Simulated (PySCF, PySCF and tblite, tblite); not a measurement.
# C6H9F2N: conformers and averaged spectra, part 3 of 4

PySCF and tblite. Atoms count from 0. The steps go on from the part before.

### 11 Couplings, conformer 2: B3LYP/pcJ-1+6-31G*

What the job is given:

```
{"job": {"xc": "B3LYP", "basis": {"default": "6-31G*", "H": "pcJ-1", "F": "pcJ-1"}, "nuclei": ["H", "F", "P", "Si", "B"], "kind": "j"}, "charge": 0, "multiplicity": 1}
C     -1.600817    -1.396333     0.093533
C     -0.657952    -0.233822    -0.211192
C     -1.095078     1.015753     0.548457
C      0.773978    -0.653433     0.145736
C      1.843189     0.362367    -0.260963
F      1.639440     0.811005    -1.530960
F      3.064431    -0.255472    -0.292269
C      1.940329     1.499791     0.660882
N      2.051641     2.357883     1.404216
H     -1.311300    -2.287488    -0.458213
H     -1.587271    -1.628038     1.156333
H     -2.617951    -1.136977    -0.187452
H     -0.698156    -0.023813    -1.285431
H     -0.986205     0.873201     1.621785
H     -0.510549     1.884236     0.254528
H     -2.139767     1.229665     0.336554
H      0.864549    -0.830521     1.220125
H      1.018730    -1.581687    -0.377470
```

The program printed:

```text
coarse grid: 15336 points
cycle   1  E = -488.3457274894  dE =  1.085e+00  |g| = 9.400e-01  |ddm| = 3.762e+00
cycle   2  E = -487.9308086205  dE =  4.149e-01  |g| = 1.754e+00  |ddm| = 1.880e+00
cycle   3  E = -488.4944054797  dE = -5.636e-01  |g| = 3.393e-01  |ddm| = 1.377e+00
cycle   4  E = -488.5186638858  dE = -2.426e-02  |g| = 8.693e-02  |ddm| = 2.934e-01
cycle   5  E = -488.5200603969  dE = -1.397e-03  |g| = 3.021e-02  |ddm| = 8.282e-02
cycle   6  E = -488.5202406085  dE = -1.802e-04  |g| = 4.823e-03  |ddm| = 2.481e-02
cycle   7  E = -488.5202457692  dE = -5.161e-06  |g| = 1.067e-03  |ddm| = 5.505e-03
final grid: 149800 points
cycle   8  E = -488.4859436031  dE = -1.148e-04  |g| = 9.389e-03  |ddm| = 2.733e-02
cycle   9  E = -488.4859263716  dE =  1.723e-05  |g| = 1.349e-02  |ddm| = 1.678e-02
cycle  10  E = -488.4859616951  dE = -3.532e-05  |g| = 1.830e-03  |ddm| = 1.019e-02
cycle  11  E = -488.4859621988  dE = -5.037e-07  |g| = 9.051e-04  |ddm| = 1.861e-03
cycle  12  E = -488.4859623631  dE = -1.643e-07  |g| = 2.657e-04  |ddm| = 7.679e-04
cycle  13  E = -488.4859623771  dE = -1.398e-08  |g| = 4.675e-05  |ddm| = 2.090e-04
cycle  14  E = -488.4859623775  dE = -4.778e-10  |g| = 1.050e-05  |ddm| = 5.104e-05
converged SCF energy = -488.4859623775

Indirect spin-spin couplings (Hz)
  i      j    bonds     total        FC       PSO       DSO        SD
  5 F    6 F    2    287.079    53.794   136.897    -0.255    96.643
  5 F   10 H    5      1.642     1.883     0.735    -0.915    -0.061
  5 F   11 H    5     -0.296    -0.136     0.482    -0.633    -0.009
  5 F   12 H    4      2.288     2.204    -1.486     1.776    -0.206
  5 F   13 H    5      0.263     0.039     1.209    -0.801    -0.184
  5 F   14 H    5      1.319     0.131     0.257     1.067    -0.135
  5 F   16 H    3     26.432    28.510    -0.095    -1.854    -0.129
  5 F   17 H    3      2.187     1.452     0.991    -0.115    -0.142
  6 F   10 H    5      0.211     0.275     0.538    -0.626     0.024
  6 F   11 H    5      2.241     2.378     0.800    -0.992     0.055
  6 F   12 H    4     -1.579    -1.019     0.548    -0.936    -0.172
  6 F   13 H    5      0.345     0.514     0.646    -0.787    -0.029
  6 F   14 H    5     -1.104    -0.524     0.230    -0.874     0.063
  6 F   15 H    5      0.328     0.687     0.862    -1.228     0.007
  6 F   16 H    3     -0.739    -1.852     1.456    -0.101    -0.241
  6 F   17 H    3     19.009    20.085    -1.042     0.735    -0.769
  9 H   10 H    2    -13.401   -12.927     2.010    -2.484         -
  9 H   11 H    2    -14.176   -13.680     2.057    -2.553         -
  9 H   12 H    3      3.465     3.489     0.102    -0.126         -
  9 H   13 H    4     -0.760    -0.291     1.035    -1.505         -
  9 H   14 H    4      3.046     3.530     1.209    -1.693         -
  9 H   16 H    4     -0.337    -0.226     0.227    -0.337         -
  9 H   17 H    4      0.352    -0.193    -1.376     1.921         -
 10 H   11 H    2    -14.001   -13.524     2.020    -2.497         -
 10 H   12 H    3     13.257    14.131     1.757    -2.631         -
 10 H   14 H    4     -0.636    -0.180     1.017    -1.473         -
 10 H   15 H    4     -0.376    -0.252     0.228    -0.352         -
 10 H   16 H    4      0.241    -0.228    -1.113     1.581         -
 10 H   17 H    4     -0.284    -0.214     0.081    -0.152         -
 11 H   12 H    3      3.940     3.966     0.107    -0.134         -
 11 H   13 H    4     -0.430    -0.233     0.405    -0.602         -
 11 H   14 H    4     -0.379     0.030     0.905    -1.313         -
 11 H   15 H    4      0.256    -0.180    -1.072     1.508         -
 11 H   16 H    4     -0.631    -0.198     0.970    -1.402         -
 12 H   13 H    3     12.590    13.429     1.705    -2.545         -
 12 H   14 H    3      4.554     4.469    -0.189     0.273         -
 12 H   15 H    3      2.629     2.687     0.160    -0.218         -
 12 H   16 H    3     11.778    12.582     1.625    -2.429         -
 12 H   17 H    3      3.297     3.231    -0.116     0.182         -
 13 H   14 H    2    -13.535   -13.202     1.704    -2.037         -
 13 H   15 H    2    -14.242   -13.821     1.896    -2.316         -
 13 H   16 H    4      0.261    -0.285    -1.279     1.825         -
 13 H   17 H    4     -0.674    -0.259     0.912    -1.327         -
 14 H   15 H    2    -14.927   -14.557     1.809    -2.179         -
 14 H   16 H    4     -0.363    -0.230     0.234    -0.368         -
 14 H   17 H    4     -0.916    -0.439     1.026    -1.504         -
 15 H   16 H    4     -0.618    -0.215     0.912    -1.315         -
 15 H   17 H    4      1.653     2.133     1.174    -1.654         -
 16 H   17 H    2    -14.822   -14.637     1.280    -1.465         -
```

It took 78 s on 1 thread of Arm Neoverse V2, shared host; peak memory 1.1 GiB.

Key values: HOMO -9.29 eV, LUMO -0.47 eV; dipole 3.27 D.

### 12 Couplings, conformer 3: B3LYP/pcJ-1+6-31G*

What the job is given:

```
{"job": {"xc": "B3LYP", "basis": {"default": "6-31G*", "H": "pcJ-1", "F": "pcJ-1"}, "nuclei": ["H", "F", "P", "Si", "B"], "kind": "j"}, "charge": 0, "multiplicity": 1}
C     -1.742835    -0.366387     1.116637
C     -0.658878    -0.490682     0.047917
C     -1.202561    -0.058812    -1.311337
C      0.553955     0.351548     0.473889
C      1.803631     0.123633    -0.379672
F      1.688935     0.688388    -1.614948
F      2.017896    -1.203283    -0.606187
C      2.975162     0.694692     0.297689
N      3.857879     1.149776     0.858374
H     -1.377692    -0.702070     2.084636
H     -2.069175     0.667265     1.209614
H     -2.602911    -0.973715     0.847641
H     -0.346422    -1.538665    -0.011718
H     -0.476287    -0.223570    -2.101939
H     -2.094439    -0.632647    -1.550846
H     -1.466847     0.996854    -1.299249
H      0.313733     1.416178     0.421580
H      0.818095     0.107813     1.506263
```

The program printed:

```text
coarse grid: 15336 points
cycle   1  E = -488.3453901030  dE =  1.085e+00  |g| = 9.399e-01  |ddm| = 3.779e+00
cycle   2  E = -487.9272966459  dE =  4.181e-01  |g| = 1.756e+00  |ddm| = 1.909e+00
cycle   3  E = -488.4954528567  dE = -5.682e-01  |g| = 3.335e-01  |ddm| = 1.409e+00
cycle   4  E = -488.5188418803  dE = -2.339e-02  |g| = 8.877e-02  |ddm| = 2.969e-01
cycle   5  E = -488.5203160609  dE = -1.474e-03  |g| = 2.981e-02  |ddm| = 8.865e-02
cycle   6  E = -488.5204884519  dE = -1.724e-04  |g| = 4.832e-03  |ddm| = 2.329e-02
cycle   7  E = -488.5204936352  dE = -5.183e-06  |g| = 1.009e-03  |ddm| = 5.540e-03
final grid: 149800 points
cycle   8  E = -488.4868908379  dE = -1.160e-04  |g| = 9.312e-03  |ddm| = 2.839e-02
cycle   9  E = -488.4868731092  dE =  1.773e-05  |g| = 1.342e-02  |ddm| = 1.658e-02
cycle  10  E = -488.4869088021  dE = -3.569e-05  |g| = 2.252e-03  |ddm| = 1.016e-02
cycle  11  E = -488.4869097050  dE = -9.030e-07  |g| = 8.800e-04  |ddm| = 2.244e-03
cycle  12  E = -488.4869098612  dE = -1.562e-07  |g| = 2.425e-04  |ddm| = 7.379e-04
cycle  13  E = -488.4869098721  dE = -1.093e-08  |g| = 4.601e-05  |ddm| = 1.863e-04
cycle  14  E = -488.4869098726  dE = -4.572e-10  |g| = 1.067e-05  |ddm| = 5.300e-05
converged SCF energy = -488.4869098726

Indirect spin-spin couplings (Hz)
  i      j    bonds     total        FC       PSO       DSO        SD
  5 F    6 F    2    266.584    50.823   123.435    -0.188    92.515
  5 F    9 H    5     -0.160     0.061     0.715    -0.926    -0.010
  5 F   10 H    5     -0.257    -0.019     0.319    -0.516    -0.040
  5 F   11 H    5     -0.287     0.040     0.584    -0.870    -0.040
  5 F   12 H    4      0.177     0.101     0.759    -0.444    -0.239
  5 F   13 H    5      6.902     7.513    -3.101     2.145     0.346
  5 F   14 H    5      2.392     2.709     0.357    -0.765     0.090
  5 F   15 H    5     -0.832    -0.569    -0.848     0.529     0.055
  5 F   16 H    3      8.055     6.619     1.373     0.533    -0.471
  5 F   17 H    3     34.772    36.990    -0.255    -1.815    -0.148
  6 F   10 H    5      1.335     1.684     0.623    -0.921    -0.050
  6 F   11 H    5     -0.287    -0.006     0.355    -0.629    -0.008
  6 F   12 H    4      2.219     2.505    -2.014     1.854    -0.127
  6 F   13 H    5      0.550     0.112    -0.224     0.823    -0.161
  6 F   14 H    5     -0.293    -0.096     0.454    -0.607    -0.044
  6 F   16 H    3     21.969    23.909     0.095    -1.866    -0.169
  6 F   17 H    3     -0.292    -2.090     2.053    -0.138    -0.117
  9 H   10 H    2    -13.307   -12.836     2.011    -2.482         -
  9 H   11 H    2    -14.146   -13.652     2.054    -2.548         -
  9 H   12 H    3      3.623     3.637     0.075    -0.090         -
  9 H   13 H    4      3.043     3.541     1.210    -1.709         -
  9 H   15 H    4     -0.725    -0.247     1.043    -1.522         -
  9 H   16 H    4     -0.388    -0.231     0.323    -0.481         -
  9 H   17 H    4      0.357    -0.222    -1.399     1.979         -
 10 H   11 H    2    -14.053   -13.575     2.017    -2.495         -
 10 H   12 H    3     13.475    14.351     1.749    -2.625         -
 10 H   13 H    4     -0.669    -0.198     1.005    -1.476         -
 10 H   14 H    4     -0.405    -0.256     0.272    -0.421         -
 10 H   16 H    4      0.217    -0.214    -1.052     1.483         -
 10 H   17 H    4     -0.206    -0.198    -0.017     0.009         -
 11 H   12 H    3      3.911     3.944     0.113    -0.146         -
 11 H   13 H    4     -0.351     0.081     0.917    -1.349         -
 11 H   14 H    4      0.266    -0.162    -1.064     1.492         -
 11 H   15 H    4     -0.423    -0.232     0.369    -0.560         -
 11 H   16 H    4     -0.760    -0.326     0.961    -1.395         -
 12 H   13 H    3      4.380     4.341    -0.175     0.215         -
 12 H   14 H    3      2.742     2.790     0.125    -0.174         -
 12 H   15 H    3     12.453    13.310     1.702    -2.559         -
 12 H   16 H    3     11.299    12.104     1.607    -2.411         -
 12 H   17 H    3      2.260     2.238    -0.000     0.023         -
 13 H   14 H    2    -14.602   -14.187     1.808    -2.222         -
 13 H   15 H    2    -13.866   -13.469     1.696    -2.093         -
 13 H   16 H    4     -0.297    -0.195     0.120    -0.221         -
 13 H   17 H    4     -0.774    -0.280     1.079    -1.574         -
 14 H   15 H    2    -13.870   -13.424     1.908    -2.354         -
 14 H   16 H    4     -0.462    -0.049     0.924    -1.336         -
 14 H   17 H    4      1.782     2.258     1.186    -1.662         -
 15 H   16 H    4      0.285    -0.269    -1.352     1.906         -
 15 H   17 H    4     -0.614    -0.220     0.884    -1.278         -
 16 H   17 H    2    -15.642   -15.482     1.332    -1.493         -
```

It took 79 s on 1 thread of Arm Neoverse V2, shared host; peak memory 1.1 GiB.

Key values: HOMO -9.28 eV, LUMO -0.38 eV; dipole 3.29 D.

### 13 Couplings, conformer 4: B3LYP/pcJ-1+6-31G*

What the job is given:

```
{"job": {"xc": "B3LYP", "basis": {"default": "6-31G*", "H": "pcJ-1", "F": "pcJ-1"}, "nuclei": ["H", "F", "P", "Si", "B"], "kind": "j"}, "charge": 0, "multiplicity": 1}
C     -0.889901    -0.218266     1.406783
C     -0.923448    -0.310196    -0.116825
C     -1.297464     1.038877    -0.727136
C      0.374335    -0.883303    -0.708305
C      1.657340    -0.066760    -0.544496
F      1.585696     1.136267    -1.177172
F      2.666712    -0.738334    -1.187897
C      2.086038     0.134962     0.844286
N      2.475203     0.270823     1.907929
H     -0.230263     0.579432     1.738375
H     -1.887497    -0.003560     1.782250
H     -0.553510    -1.152961     1.850044
H     -1.701228    -1.032646    -0.392870
H     -0.613154     1.819889    -0.406200
H     -1.280988     0.992406    -1.813414
H     -2.299288     1.319341    -0.411447
H      0.575632    -1.864071    -0.268851
H      0.247026    -1.015583    -1.786711
```

The program printed:

```text
coarse grid: 15336 points
cycle   1  E = -488.3426261943  dE =  1.080e+00  |g| = 9.385e-01  |ddm| = 3.768e+00
cycle   2  E = -487.9386083139  dE =  4.040e-01  |g| = 1.739e+00  |ddm| = 1.849e+00
cycle   3  E = -488.4902124391  dE = -5.516e-01  |g| = 3.443e-01  |ddm| = 1.349e+00
cycle   4  E = -488.5153181270  dE = -2.511e-02  |g| = 8.554e-02  |ddm| = 2.933e-01
cycle   5  E = -488.5166368302  dE = -1.319e-03  |g| = 3.194e-02  |ddm| = 8.034e-02
cycle   6  E = -488.5168371731  dE = -2.003e-04  |g| = 4.263e-03  |ddm| = 2.535e-02
cycle   7  E = -488.5168410866  dE = -3.914e-06  |g| = 1.110e-03  |ddm| = 4.797e-03
final grid: 149800 points
cycle   8  E = -488.4834111280  dE = -1.204e-04  |g| = 9.536e-03  |ddm| = 3.358e-02
cycle   9  E = -488.4833932377  dE =  1.789e-05  |g| = 1.365e-02  |ddm| = 1.735e-02
cycle  10  E = -488.4834303670  dE = -3.713e-05  |g| = 1.715e-03  |ddm| = 1.051e-02
cycle  11  E = -488.4834307653  dE = -3.983e-07  |g| = 9.172e-04  |ddm| = 1.742e-03
cycle  12  E = -488.4834309317  dE = -1.664e-07  |g| = 2.904e-04  |ddm| = 7.870e-04
cycle  13  E = -488.4834309486  dE = -1.687e-08  |g| = 4.925e-05  |ddm| = 2.270e-04
cycle  14  E = -488.4834309491  dE = -4.811e-10  |g| = 1.132e-05  |ddm| = 4.841e-05
converged SCF energy = -488.4834309491

Indirect spin-spin couplings (Hz)
  i      j    bonds     total        FC       PSO       DSO        SD
  5 F    6 F    2    296.152    55.155   142.852    -0.203    98.347
  5 F    9 H    5      0.654    -0.029     0.462     0.431    -0.210
  5 F   10 H    5     -0.213    -0.120     0.847    -0.870    -0.071
  5 F   11 H    5     -0.181    -0.071     0.878    -0.867    -0.122
  5 F   12 H    4     -0.356    -0.019     0.896    -1.135    -0.098
  5 F   13 H    5     10.162    10.272    -2.372     2.065     0.198
  5 F   14 H    5      0.395     0.589    -1.194     0.902     0.098
  5 F   15 H    5      5.101     5.289     0.516    -0.794     0.090
  5 F   16 H    3     32.633    34.951    -0.289    -1.874    -0.155
  5 F   17 H    3      8.827     8.613     0.349     0.323    -0.457
  6 F    9 H    5     -0.895    -0.390     0.306    -0.802    -0.009
  6 F   10 H    5      0.767     1.094     0.859    -1.180    -0.006
  6 F   11 H    5      0.413     0.364     0.659    -0.529    -0.081
  6 F   12 H    4      3.410     3.575     0.811    -1.086     0.110
  6 F   14 H    5      0.240     0.294     0.626    -0.597    -0.083
  6 F   15 H    5      2.019     2.358     0.889    -1.222    -0.006
  6 F   16 H    3      4.347     3.330     1.137     0.386    -0.506
  6 F   17 H    3     11.074    11.787    -0.604     0.476    -0.584
  9 H   10 H    2    -14.928   -14.566     1.815    -2.177         -
  9 H   11 H    2    -13.506   -13.158     1.733    -2.081         -
  9 H   12 H    3     14.112    14.948     1.724    -2.559         -
  9 H   13 H    4      0.236    -0.306    -1.370     1.912         -
  9 H   14 H    4     -0.476    -0.041     0.941    -1.377         -
  9 H   15 H    4     -0.331    -0.225     0.189    -0.295         -
  9 H   16 H    4     -0.408    -0.229     0.323    -0.501         -
  9 H   17 H    4     -1.043    -0.563     1.030    -1.509         -
 10 H   11 H    2    -14.454   -14.015     1.957    -2.396         -
 10 H   12 H    3      6.063     6.023     0.016     0.023         -
 10 H   13 H    4     -0.394    -0.244     0.255    -0.405         -
 10 H   14 H    4     -0.450     0.012     1.017    -1.479         -
 10 H   15 H    4      0.247    -0.098    -0.877     1.222         -
 10 H   16 H    4     -0.364    -0.002     0.820    -1.182         -
 10 H   17 H    4      1.250     1.705     1.128    -1.583         -
 11 H   12 H    3      2.265     2.353     0.259    -0.347         -
 11 H   13 H    4     -0.516    -0.081     0.924    -1.358         -
 11 H   14 H    4      3.201     3.700     1.232    -1.731         -
 11 H   15 H    4     -0.392     0.068     1.033    -1.493         -
 11 H   16 H    4      0.348    -0.208    -1.337     1.894         -
 11 H   17 H    4     -0.344     0.059     0.873    -1.275         -
 12 H   13 H    3     13.941    14.797     1.717    -2.573         -
 12 H   14 H    3      2.559     2.639     0.210    -0.290         -
 12 H   15 H    3      5.591     5.573     0.051    -0.032         -
 12 H   16 H    3      4.202     4.087    -0.124     0.240         -
 12 H   17 H    3      4.730     4.583    -0.246     0.393         -
 13 H   14 H    2    -13.944   -13.556     1.685    -2.073         -
 13 H   15 H    2    -14.227   -13.831     1.806    -2.202         -
 13 H   16 H    4     -0.976    -0.497     1.036    -1.514         -
 13 H   17 H    4     -0.421    -0.207     0.382    -0.596         -
 14 H   15 H    2    -14.042   -13.576     1.948    -2.414         -
 14 H   16 H    4     -0.359     0.058     0.923    -1.340         -
 14 H   17 H    4      0.327    -0.185    -1.334     1.846         -
 15 H   16 H    4      1.411     1.869     1.157    -1.615         -
 15 H   17 H    4     -0.356     0.021     0.823    -1.200         -
 16 H   17 H    2    -15.441   -15.242     1.292    -1.490         -
```

Wall time 80 s (1 thread of Arm Neoverse V2, shared host); peak memory 1.1 GiB.

Key values: HOMO -9.16 eV, LUMO -0.50 eV; dipole 3.29 D.

(Part 3 of 4 ends here.)
